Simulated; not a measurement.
**BN (wurtzite boron nitride): relaxing cell and atoms and elastic constants**

Aim: for BN (wurtzite boron nitride), 2 runs in a chain (relaxing cell and atoms and elastic constants).

Method: DFT LDA, scalar-relativistic, plane waves, PAW.

## Step 1: The structure to begin with

The structure is hexagonal, space group P6_3mc (No. 186). Conventional cell: a = 2.550 Å, b = 2.550 Å, c = 4.210 Å, α = 90.00°, β = 90.00°, γ = 120.00°. Around B (site symmetry 3m) lie 4 N at 1.56 to 1.58 Å. N (site symmetry 3m) has 4 B at 1.56 to 1.58 Å as nearest neighbours.

Coordinates:

```cif
data_structure
_symmetry_space_group_name_H-M 'P 1'
_symmetry_Int_Tables_number 1
_cell_length_a 2.5500
_cell_length_b 2.5500
_cell_length_c 4.2100
_cell_angle_alpha 90.000
_cell_angle_beta 90.000
_cell_angle_gamma 120.000
_cell_volume 23.71
loop_
_atom_site_label
_atom_site_type_symbol
_atom_site_fract_x
_atom_site_fract_y
_atom_site_fract_z
_atom_site_occupancy
B1 B 0.33333 0.66667 0.00000 1
B2 B 0.66667 0.33333 0.50000 1
N1 N 0.33333 0.66667 0.37450 1
N2 N 0.66667 0.33333 0.87450 1
```

## Step 2: Relaxing cell and atoms: BN (wurtzite boron nitride), no spin

The input, input.yaml:

```yaml
crystal:
  lattice:
    - [2.55, 0.0, 0.0]
    - [-1.275, 2.2083647797, 0.0]
    - [0.0, 0.0, 4.21]
  atoms:
    - { symbol: B, position: [0.3333333333, 0.6666666667, 0.0] }
    - { symbol: B, position: [0.6666666667, 0.3333333333, 0.5] }
    - { symbol: "N", position: [0.3333333333, 0.6666666667, 0.3745] }
    - { symbol: "N", position: [0.6666666667, 0.3333333333, 0.8745] }
scf:
  occupations: { method: fixed }
output:
  forces: true
  stress: true
  eigenvalues: true
  write_density: true
  write_potential: true
  elf: true
  volumetric_format: npy
hamiltonian:
  xc: lda
kpoints:
  mp_grid: { grid: [12, 12, 8] }
basis:
  ecutwfc: 600
relax:
  f_tol: 0.002
  max_steps: 60
  cell: { stress_tol: 0.01 }
```

Launch:

```
dft run input.yaml --threads 4 --pin off --max-ram 9216MiB --backend cpu --events-out ev --progress --plain --runs-dir out
```

The program printed, cut to the lines that bear on the results:

```text
Warning: RAYON_NUM_THREADS=4 ignored (pool sized by the plan → 4); use --threads N
[...]
Pseudopotentials: kind: paw
Pseudopotential: B, paw, valence charge 3, recommended cutoff 420 eV (normal), B.paw
Pseudopotential: N, paw, valence charge 5, recommended cutoff 420 eV (normal), N.paw
Functional definition: SPW92
[...]
Crystal: 4 atoms, lattice volume = 23.708 Å³
Basis set: ecut = 600 eV, 785 PW (Γ)
Bands: 12, of which v1, the nominal top of the filled ones, is band 8 counted from 1 (7 counted from 0)
Symmetry: 12 space group operations
Space group: P63mc (ITA 186), of the structure as read, at distance tolerance 2.9e-5 Å
k-points: 95 of 1152 (time reversal used)
[...]
SCF iter   1: F=—  HF=-1052.864095 eV  |F-HF|=—  |Δ(HF+E_count)|=         —  Δρ=9.89e-3  dr2=1.75e-2  ethr=1.77e-3  ⟨swp⟩=4.9  Hψ=5405  notcnv=0  defer=158
[...]
relax step   1: F+E_penalty+E_count = -1052.85868272 eV  Δ(F+E_penalty+E_count) = +0.000e0 eV  max|allowed force component| = 1.400e-2 eV/Å  Δτ_max = 0.0000 Å  P = -11.198 GPa  Ω = 23.708 Å³  (6 SCF iters, dr2 threshold 1.00e-7 eV, accepted)
[...]
relax step   5: F+E_penalty+E_count = -1052.88355528 eV  Δ(F+E_penalty+E_count) = -5.857e-6 eV  max|allowed force component| = 2.904e-4 eV/Å  Δτ_max = 0.0002 Å  P = -0.003 GPa  Ω = 23.022 Å³  energy of the carried Pulay correction = +1.273e-4 eV  (3 SCF iters, dr2 threshold 4.53e-8 eV, accepted)
[...]
SCF converged after 5 iterations
Free energy (F): -1052.883414 eV
[...]
E sigma→0 (E₀):  -1052.883414 eV
Fermi energy:    11.509850 eV
[...]
--- Forces (eV/Å), atoms counted from 1 ---
  atom   1  B     -0.00000000    -0.00000000     0.00034254
  atom   2  B      0.00000000     0.00000000     0.00034254
  atom   3  N      0.00000000     0.00000000    -0.00034290
  atom   4  N      0.00000000    -0.00000000    -0.00034290
[...]
--- Stress (GPa, compression-positive) ---
        0.005162       0.000000      -0.000000
       -0.000000       0.005162      -0.000000
       -0.000000      -0.000000      -0.002538
  P = ⅓ Tr σ = 0.0026 GPa (0.026 kbar)
--- Band table (eV; the first three rows and the last of 95) ---
  k-point 0: bands = ["-9.0465", "-4.7093", "0.3145", "9.3229", "9.3229", "11.2150", "11.5099", "11.5099", "19.8660", "19.8660", "20.1449", "21.4327"]
[...]
--- Relaxed structure (5 steps of the walk, 5 accepted, 1 SCFs on fresh bases) ---
  F+E_penalty+E_count = -1052.88341404 eV   max|allowed force component| = 3.427e-4 eV/Å   (the final SCF, on the basis selected at the relaxed cell)
  cell:  # Å, volume = 23.0217 Å³
    - [2.5232963582428485, 1.3676436611776675e-33, -1.4246288137267369e-35]
    - [-1.2616481791214242, 2.1852387475150667, -4.222744567739205e-35]
    - [-1.1760171187690388e-35, -7.056102712614234e-35, 4.175136391188147]
  atoms:
    - { symbol: B, position: [0.3333333333333333, 0.6666666666666666, 4.8003589292791465e-5] }
    - { symbol: B, position: [0.6666666666666666, 0.3333333333333333, 0.5000480035892928] }
    - { symbol: N, position: [0.3333333333333333, 0.6666666666666666, 0.37445199641070726] }
    - { symbol: N, position: [0.6666666666666666, 0.3333333333333333, 0.8744519964107073] }
```

It took 4.5 s on 4 threads of Intel Xeon 6975P-C (Granite Rapids), shared host; peak memory 0.43 GiB.

Relaxation path:

```
step  energy from step 1 (eV/cell)  largest force component (eV/Å)  pressure (GPa)  volume (Å³)
   1                        0.0000                          0.0140          -11.20        23.71
   2                       -0.0205                          0.0352           -4.84        23.31
   3                       -0.0248                          0.0004            0.29        23.01
   4                       -0.0249                          0.0087            0.02        23.02
   5                       -0.0249                          0.0003            0.00        23.02
   6                       -0.0247                          0.0003            0.00        23.02
```

Step 1 is the start. Step 6 repeats the geometry before it on a plane-wave basis chosen anew for that cell, so its energy need not be comparable with the rows above.

|  | before | after | change |
| --- | --- | --- | --- |
| a (Å) | 2.550 | 2.523 | -1.0 % |
| b (Å) | 2.550 | 2.523 | -1.0 % |
| c (Å) | 4.210 | 4.175 | -0.8 % |
| volume (Å³/atom) | 5.93 | 5.76 | -2.9 % |
| shortest distance (Å) | 1.564 | 1.548 | -1.0 % |
| space group (0.01 Å) | P6_3mc | P6_3mc | same |

Forces and stress were held to the start's 12 operations: a distortion of lower symmetry was not tested.

Density in a lattice plane of the grid's cell (edges 2.52 and 4.18 Å, at 0.333 of the third edge), which holds B and N.

Ten even steps from '0' (0.15 e/Å³) to '9' (3.70 e/Å³):
```
11011235788753
21001247999963
10001247999863
10000135798742
00000013566421
00000012333210
00000001222210
00000001111110
00000011111111
11111111100111
11111111101111
12222211111111
11221111100111
11111100000000
00110000000000
00000000000000
00000000000000
00000000000000
00000011121111
11001123444422
```
Columns run along the first of these edges and rows up along the second, over one cell in 14 and 20 even steps from the bottom left corner. Atoms in the plane (fractional): B at (0.67, 0.50), N at (0.67, 0.87).

ELF in the same plane.

Ten even steps from '0' (0.01) to '9' (0.91):
```
86446898645799
85346887411589
74335786311478
63124677655687
42012578999886
21001368999985
21001257899864
22222334455443
54444442100134
77667753000146
88778874100258
88778875311368
77777765322357
66666543222235
45555421100113
24443210000001
22332211100111
22222233333333
53224567777766
75335788877888
```
Columns run along the first of these edges and rows up along the second, over one cell in 14 and 20 even steps from the bottom left corner. Atoms in the plane (fractional): B at (0.67, 0.50), N at (0.67, 0.87).

Both are smooth fields of the valence electrons: close to the nuclei they are not physical.

Maxima of ELF outside the ion cores: 0.93 on the N–B line, 0.8 Å from N.

(Continued in part 2 of 2.)
